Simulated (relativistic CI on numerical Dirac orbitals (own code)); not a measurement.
**At²⁺: one ion under different settings**

How much do the settings matter for At²⁺? One ion, several inputs.

Program: relativistic CI on numerical Dirac orbitals (own code) version 3. Level of theory: Dirac-Coulomb-Breit CI, KLI orbitals optimised for each configuration, model QED (radiative potential, 1s self-energy scaled to tabulated hydrogen-like ionisation energies), numerical settings as typed. These are calculated values, not measurements, unless marked.

## Step 1: The system

| Item | Value |
| --- | --- |
| ion | At²⁺ (At III) |
| nuclear charge | 85 |
| electrons | 83 |
| isotope | A = 210 |

## Step 2: The usual input

Settings, as recorded:

```ini
atom At  Z=85  charge=2  electrons=83
nucleus A=210  rms_radius_fm=5.5391
hamiltonian dirac-coulomb  breit=on  qed=on  c_scale=1
orbitals kli  potential=per-configuration
slater_scale 1
correlation none
mixing on
grid step=0.0125 r_max=86.5
scf mixing=0.4 start=green max_iterations=150 tolerance=2e-08 node_fill=0.05
configurations
  [Xe] 4f14 5d10 6s2 6p3
  [Xe] 4f14 5d10 6s2 6p2 6d
  [Xe] 4f14 5d10 6s 6p4
end
```

Run with:

```console
$ python run_levels.py task.json out
```

One command runs all members of the session, one after another, from task.json.

Main fields of the result record, rounded:

```text
{
  "status": "converged",
  "levels [i, E_cm, J2, conf, term, w_term, w_jj]": [
    [0, 0, 3, "6s2 6p3", "4S*", 0.5301, 0.898],
    [1, 23554.837, 3, "6s2 6p3", "2D*", 0.5682, 0.9105],
    [2, 31182.27, 5, "6s2 6p3", "2D*", 1, 1],
    [3, 41743, 1, "6s2 6p3", "2P*", 1, 1],
    [4, 65607.09, 3, "6s2 6p3", "2P*", 0.6231, 0.9707],
    [5, 93680.104, 3, "6s2 6p2 6d", "4F", 0.4226, 0.9012],
    [6, 95159.192, 5, "6s 6p4", "4P", 0.3185, 0.5211],
    [7, 106539.72, 5, "6s 6p4", "4P", 0.3217, 0.3264],
    [8, 112761.75, 3, "6s2 6p2 6d", "4F", 0.2853, 0.5941],
    [9, 115007.12, 1, "6s 6p4", "4P", 0.4405, 0.3991],
    [10, 119089.55, 3, "6s2 6p2 6d", "2P", 0.457, 0.6341],
    [11, 119362.9, 5, "6s2 6p2 6d", "2F", 0.5424, 0.9366],
    [12, 119365.6, 7, "6s2 6p2 6d", "4F", 0.6153, 0.9437],
    [13, 119641.46, 1, "6s2 6p2 6d", "4D", 0.7059, 0.9318],
    "... 16 more rows left out ..."
  ],
  "total_energy [Ha]": -22861.1359,
  "n_levels_all": 41,
  "overlap": 1.37674e-11,
  "scf_iterations": [12, 12, 12],
  "orbital_energies [Ha]": {"1s": -3513.24, "2s": -636.83, "2p1/2": -612.569, "2p3/2": -517.277, "3s": -155.978, "3p1/2": -144.953, "3p3/2": -123.473, "3d3/2": -105.476, "3d5/2": -100.961, "4s": -37.484, "4p1/2": -32.6318, "4p3/2": -27.2727, "4d3/2": -19.3966, "4d5/2": -18.3963, "4f5/2": -8.13469, "4f7/2": -7.89691, "5s": -7.62944, "5p1/2": -5.90117, "5p3/2": -4.82015, "5d3/2": -2.36155, "5d5/2": -2.21961, "6s": -1.4993, "6p1/2": -1.09024, "6p3/2": -0.956283},
  "configurations [conf, odd, states, E_av_Ha, breit_Ha, qed_Ha]": [
    ["6s2 6p3", 1, 20, -22908.66293, 28.16, 19.51],
    ["6s2 6p2 6d", 0, 150, -22908.15791, 28.15, 19.51],
    ["6s 6p4", 0, 30, -22908.12154, 28.16, 19.51]
  ],
  "scf_steps of the first configuration [iteration, E_Ha, residual, outer_eigenvalue_Ha]": [
    [1, -22866.1968, 3.18, -1.636],
    [2, -22905.15232, 0.936, -1.073],
    [3, -22908.37649, 0.289, -0.9417],
    [4, -22908.63989, 0.139, -0.9737],
    [5, -22908.6632, 0.0146, -0.9575],
    [6, -22908.66181, 0.00686, -0.955],
    [7, -22908.66329, 0.00264, -0.9566],
    [8, -22908.66301, 0.000528, -0.9564],
    [9, -22908.66293, 1.33e-05, -0.9563],
    [10, -22908.66293, 5.04e-06, -0.9563],
    [11, -22908.66293, 3.48e-07, -0.9563],
    [12, -22908.66293, 7.33e-09, -0.9563]
  ]
}
```

It took 0.43 s on 1 thread, shared host.

## Step 3: Potential mixing 0.1

Settings: those of step 2 with these lines changed.

```diff
@@ -8,3 +8,3 @@
 grid step=0.0125 r_max=86.5
-scf mixing=0.4 start=green max_iterations=150 tolerance=2e-08 node_fill=0.05
+scf mixing=0.1 start=green max_iterations=150 tolerance=2e-08 node_fill=0.05
 configurations
```

From the record:

```text
{
  "status": "converged",
  "levels [i, E_cm, J2, conf, term, w_term]": [
    [0, 0, 3, "6s2 6p3", "4S*", 0.5301],
    [1, 23554.836, 3, "6s2 6p3", "2D*", 0.5682],
    [2, 31182.27, 5, "6s2 6p3", "2D*", 1],
    [3, 41742.999, 1, "6s2 6p3", "2P*", 1],
    [4, 65607.09, 3, "6s2 6p3", "2P*", 0.6231],
    [5, 93680.103, 3, "6s2 6p2 6d", "4F", 0.4226],
    [6, 95159.192, 5, "6s 6p4", "4P", 0.3185],
    [7, 106539.72, 5, "6s 6p4", "4P", 0.3217],
    "... 22 more rows left out ..."
  ],
  "total_energy [Ha]": -22861.1359,
  "n_levels_all": 41,
  "overlap": 1.377e-11,
  "scf_iterations": [15, 14, 15],
  "orbital_energies [Ha]": {"1s": -3513.24, "2s": -636.83, "2p1/2": -612.569, "2p3/2": -517.277, "3s": -155.978, "3p1/2": -144.953, "3p3/2": -123.473, "3d3/2": -105.476, "3d5/2": -100.961, "4s": -37.484, "4p1/2": -32.6318, "4p3/2": -27.2727, "4d3/2": -19.3966, "4d5/2": -18.3963, "4f5/2": -8.13469, "4f7/2": -7.89691, "5s": -7.62944, "5p1/2": -5.90117, "5p3/2": -4.82015, "5d3/2": -2.36155, "5d5/2": -2.21961, "6s": -1.4993, "6p1/2": -1.09024, "6p3/2": -0.956283},
  "configurations [conf, odd, states, E_av_Ha, breit_Ha, qed_Ha]": [
    ["6s2 6p3", 1, 20, -22908.66293, 28.16, 19.51],
    ["6s2 6p2 6d", 0, 150, -22908.15791, 28.15, 19.51],
    ["6s 6p4", 0, 30, -22908.12154, 28.16, 19.51]
  ],
  "scf_steps of the first configuration [iteration, E_Ha, residual, outer_eigenvalue_Ha]": [
    [1, -22866.1968, 3.18, -1.636],
    [2, -22879.57738, 2.65, -1.468],
    [3, -22907.63272, 0.494, -0.92],
    [4, -22907.80169, 0.404, -0.9284],
    [5, -22908.66038, 0.0707, -0.9619],
    [6, -22908.66226, 0.0311, -0.9579],
    [7, -22908.66069, 0.0127, -0.9543],
    [8, -22908.66172, 0.00721, -0.9549],
    [9, -22908.66309, 0.00118, -0.9565],
    [10, -22908.66296, 0.000226, -0.9563],
    [11, -22908.66292, 9.98e-05, -0.9563],
    [12, -22908.66293, 1.79e-05, -0.9563],
    [13, -22908.66293, 2.04e-07, -0.9563],
    [14, -22908.66293, 1.13e-07, -0.9563],
    [15, -22908.66293, 7.72e-09, -0.9563]
  ]
}
```

Wall time 0.49 s (1 thread, shared host).

## Step 4: Potential mixing 0.7, node fill 0.01, end of the grid 43.25

Settings: those of step 3 with these lines changed.

```diff
@@ -7,4 +7,4 @@
 mixing on
-grid step=0.0125 r_max=86.5
-scf mixing=0.1 start=green max_iterations=150 tolerance=2e-08 node_fill=0.05
+grid step=0.0125 r_max=43.25
+scf mixing=0.7 start=green max_iterations=150 tolerance=2e-08 node_fill=0.01
 configurations
```

From the record:

```text
{
  "status": "converged",
  "levels [i, E_cm, J2, conf, term, w_term]": [
    [0, 0, 3, "6s2 6p3", "4S*", 0.5331],
    [1, 23406.3, 3, "6s2 6p3", "2D*", 0.5698],
    [2, 31026.874, 5, "6s2 6p3", "2D*", 1],
    [3, 41605.645, 1, "6s2 6p3", "2P*", 1],
    [4, 65285.515, 3, "6s2 6p3", "2P*", 0.6239],
    [5, 93766.962, 3, "6s2 6p2 6d", "4F", 0.4228],
    [6, 95156.068, 5, "6s 6p4", "4P", 0.3234],
    [7, 106513.14, 5, "6s 6p4", "4P", 0.3164],
    "... 22 more rows left out ..."
  ],
  "total_energy [Ha]": -22861.125028,
  "n_levels_all": 41,
  "overlap": 1.39299e-11,
  "scf_iterations": [11, 11, 11],
  "orbital_energies [Ha]": {"1s": -3513.78, "2s": -637.111, "2p1/2": -612.881, "2p3/2": -517.556, "3s": -156.103, "3p1/2": -145.086, "3p3/2": -123.595, "3d3/2": -105.611, "3d5/2": -101.091, "4s": -37.533, "4p1/2": -32.6831, "4p3/2": -27.3199, "4d3/2": -19.4451, "4d5/2": -18.4432, "4f5/2": -8.17815, "4f7/2": -7.93961, "5s": -7.6471, "5p1/2": -5.91773, "5p3/2": -4.83328, "5d3/2": -2.37209, "5d5/2": -2.22953, "6s": -1.50428, "6p1/2": -1.09412, "6p3/2": -0.959298},
  "configurations [conf, odd, states, E_av_Ha, breit_Ha, qed_Ha]": [
    ["6s2 6p3", 1, 20, -22908.6654, 28.17, 19.52],
    ["6s2 6p2 6d", 0, 150, -22908.16028, 28.17, 19.52],
    ["6s 6p4", 0, 30, -22908.12382, 28.17, 19.51]
  ],
  "scf_steps of the first configuration [iteration, E_Ha, residual, outer_eigenvalue_Ha]": [
    [1, -22866.1968, 3.16, -1.636],
    [2, -22900.71565, 1.92, -0.8246],
    [3, -22908.54641, 0.184, -1.015],
    [4, -22908.66316, 0.0266, -0.9594],
    [5, -22908.66477, 0.00682, -0.9575],
    [6, -22908.66541, 0.000723, -0.9594],
    [7, -22908.66539, 6.07e-05, -0.9593],
    [8, -22908.66539, 1.6e-05, -0.9593],
    [9, -22908.6654, 8.11e-07, -0.9593],
    [10, -22908.6654, 1.15e-07, -0.9593],
    [11, -22908.6654, 4.79e-09, -0.9593]
  ]
}
```

It took 0.43 s on 1 thread, shared host.

## Step 5: Grid step 0.02

Settings: those of step 4 with these lines changed.

```diff
@@ -7,4 +7,4 @@
 mixing on
-grid step=0.0125 r_max=43.25
-scf mixing=0.7 start=green max_iterations=150 tolerance=2e-08 node_fill=0.01
+grid step=0.02 r_max=86.5
+scf mixing=0.4 start=green max_iterations=150 tolerance=2e-08 node_fill=0.05
 configurations
```

From the record:

```text
{
  "status": "converged",
  "levels [i, E_cm, J2, conf, term, w_term]": [
    [0, 0, 3, "6s2 6p3", "4S*", 0.5301],
    [1, 23554.833, 3, "6s2 6p3", "2D*", 0.5682],
    [2, 31182.266, 5, "6s2 6p3", "2D*", 1],
    [3, 41742.995, 1, "6s2 6p3", "2P*", 1],
    [4, 65607.082, 3, "6s2 6p3", "2P*", 0.6231],
    [5, 93680.093, 3, "6s2 6p2 6d", "4F", 0.4226],
    [6, 95159.182, 5, "6s 6p4", "4P", 0.3185],
    [7, 106539.71, 5, "6s 6p4", "4P", 0.3217],
    "... 22 more rows left out ..."
  ],
  "total_energy [Ha]": -22861.135644,
  "n_levels_all": 41,
  "overlap": 3.6378e-10,
  "scf_iterations": [12, 12, 12],
  "orbital_energies [Ha]": {"1s": -3513.24, "2s": -636.83, "2p1/2": -612.569, "2p3/2": -517.277, "3s": -155.978, "3p1/2": -144.953, "3p3/2": -123.473, "3d3/2": -105.476, "3d5/2": -100.961, "4s": -37.484, "4p1/2": -32.6318, "4p3/2": -27.2727, "4d3/2": -19.3966, "4d5/2": -18.3963, "4f5/2": -8.13469, "4f7/2": -7.89691, "5s": -7.62944, "5p1/2": -5.90117, "5p3/2": -4.82015, "5d3/2": -2.36155, "5d5/2": -2.21961, "6s": -1.4993, "6p1/2": -1.09024, "6p3/2": -0.956283},
  "configurations [conf, odd, states, E_av_Ha, breit_Ha, qed_Ha]": [
    ["6s2 6p3", 1, 20, -22908.66263, 28.16, 19.51],
    ["6s2 6p2 6d", 0, 150, -22908.15761, 28.15, 19.51],
    ["6s 6p4", 0, 30, -22908.12123, 28.16, 19.51]
  ],
  "scf_steps of the first configuration [iteration, E_Ha, residual, outer_eigenvalue_Ha]": [
    [1, -22866.1965, 3.18, -1.636],
    [2, -22905.15202, 0.936, -1.073],
    [3, -22908.37619, 0.289, -0.9417],
    [4, -22908.63959, 0.139, -0.9737],
    [5, -22908.6629, 0.0146, -0.9575],
    [6, -22908.66151, 0.00686, -0.955],
    [7, -22908.66299, 0.00264, -0.9566],
    [8, -22908.66271, 0.000528, -0.9564],
    [9, -22908.66263, 1.33e-05, -0.9563],
    [10, -22908.66263, 5.04e-06, -0.9563],
    [11, -22908.66263, 3.47e-07, -0.9563],
    [12, -22908.66263, 7.32e-09, -0.9563]
  ]
}
```

Run time: 0.28 s. Hardware: 1 thread, shared host.

## Step 6: Potential mixing 1.3

Settings: those of step 5 with these lines changed.

```diff
@@ -7,4 +7,4 @@
 mixing on
-grid step=0.02 r_max=86.5
-scf mixing=0.4 start=green max_iterations=150 tolerance=2e-08 node_fill=0.05
+grid step=0.0125 r_max=86.5
+scf mixing=1.3 start=green max_iterations=54 tolerance=2e-08 node_fill=0.05
 configurations
```

From the record:

```text
{
  "status": "converged",
  "levels [i, E_cm, J2, conf, term, w_term]": [
    [0, 0, 3, "6s2 6p3", "4S*", 0.5301],
    [1, 23554.837, 3, "6s2 6p3", "2D*", 0.5682],
    [2, 31182.27, 5, "6s2 6p3", "2D*", 1],
    [3, 41743, 1, "6s2 6p3", "2P*", 1],
    [4, 65607.09, 3, "6s2 6p3", "2P*", 0.6231],
    [5, 93680.105, 3, "6s2 6p2 6d", "4F", 0.4226],
    [6, 95159.193, 5, "6s 6p4", "4P", 0.3185],
    [7, 106539.72, 5, "6s 6p4", "4P", 0.3217],
    "... 22 more rows left out ..."
  ],
  "total_energy [Ha]": -22861.1359,
  "n_levels_all": 41,
  "overlap": 1.37696e-11,
  "scf_iterations": [15, 15, 15],
  "orbital_energies [Ha]": {"1s": -3513.24, "2s": -636.83, "2p1/2": -612.569, "2p3/2": -517.277, "3s": -155.978, "3p1/2": -144.953, "3p3/2": -123.473, "3d3/2": -105.476, "3d5/2": -100.961, "4s": -37.484, "4p1/2": -32.6318, "4p3/2": -27.2727, "4d3/2": -19.3966, "4d5/2": -18.3963, "4f5/2": -8.13469, "4f7/2": -7.89691, "5s": -7.62944, "5p1/2": -5.90117, "5p3/2": -4.82015, "5d3/2": -2.36155, "5d5/2": -2.21961, "6s": -1.4993, "6p1/2": -1.09024, "6p3/2": -0.956283},
  "configurations [conf, odd, states, E_av_Ha, breit_Ha, qed_Ha]": [
    ["6s2 6p3", 1, 20, -22908.66293, 28.16, 19.51],
    ["6s2 6p2 6d", 0, 150, -22908.15791, 28.15, 19.51],
    ["6s 6p4", 0, 30, -22908.12154, 28.16, 19.51]
  ],
  "scf_steps of the first configuration [iteration, E_Ha, residual, outer_eigenvalue_Ha]": [
    [1, -22866.1968, 3.18, -1.636],
    [2, -22339.6894, 12.6, -0.5431],
    [3, -22903.83359, 0.892, -2.211],
    [4, -22906.4084, 1.1, -1.605],
    [5, -22907.73131, 0.732, -1.44],
    [6, -22908.38223, 0.422, -1.213],
    [7, -22908.56001, 0.206, -0.8572],
    [8, -22908.55549, 0.272, -1.115],
    [9, -22908.66306, 0.00347, -0.9584],
    [10, -22908.66289, 0.000283, -0.9565],
    [11, -22908.66293, 8.69e-05, -0.9562],
    [12, -22908.66294, 4.95e-05, -0.9563],
    [13, -22908.66293, 9.23e-07, -0.9563],
    [14, -22908.66293, 2.02e-07, -0.9563],
    [15, -22908.66293, 4.29e-09, -0.9563]
  ]
}
```

It took 0.52 s on 1 thread, shared host.

An extreme setting, but here it did no harm: energy and levels are those of the usual run.

## Step 7: Comparison

| setting | total energy less usual (Ha) | largest shift of a level among the lowest eight of both runs, same label and place (cm⁻¹) | SCF iterations | time | lowest level | kind of change |
| --- | --- | --- | --- | --- | --- | --- |
| usual | 0 | 0 | 36 | 0.43 s | 6p3 [6p3/2] J=3/2° | - |
| potential mixing 0.1 | 0 | 0 | 44 | 0.49 s | 6p3 [6p3/2] J=3/2° | numerical |
| potential mixing 0.7, node fill 0.01, end of the grid 43.25 | 0.0109 | 322 | 33 | 0.43 s | 6p3 [6p3/2] J=3/2° | numerical |
| grid step 0.02 | 0.000256 | 0.0117 | 36 | 0.28 s | 6p3 [6p3/2] J=3/2° | numerical |
| potential mixing 1.3 | 0 | 0 | 45 | 0.52 s | 6p3 [6p3/2] J=3/2° | extreme, harmless here |

## Step 8: Outcome

```
                    quantity               value
lowest level, usual settings  6p3 [6p3/2] J=3/2°
                total energy      -22861.1359 Ha
            first excitation          23555 cm⁻¹
```

**Reading.** Among the runs whose levels can be followed, they move most under «potential mixing 0.7, node fill 0.01, end of the grid 43.25» (numerical), by up to 322 cm⁻¹. No visible change in the result comes from «potential mixing 0.1» or «potential mixing 1.3». Only the listed configurations are in the model. In a near-neutral ion this small CI can misplace whole configurations by 10,000 cm⁻¹ or more, above all where the count of f electrons changes.
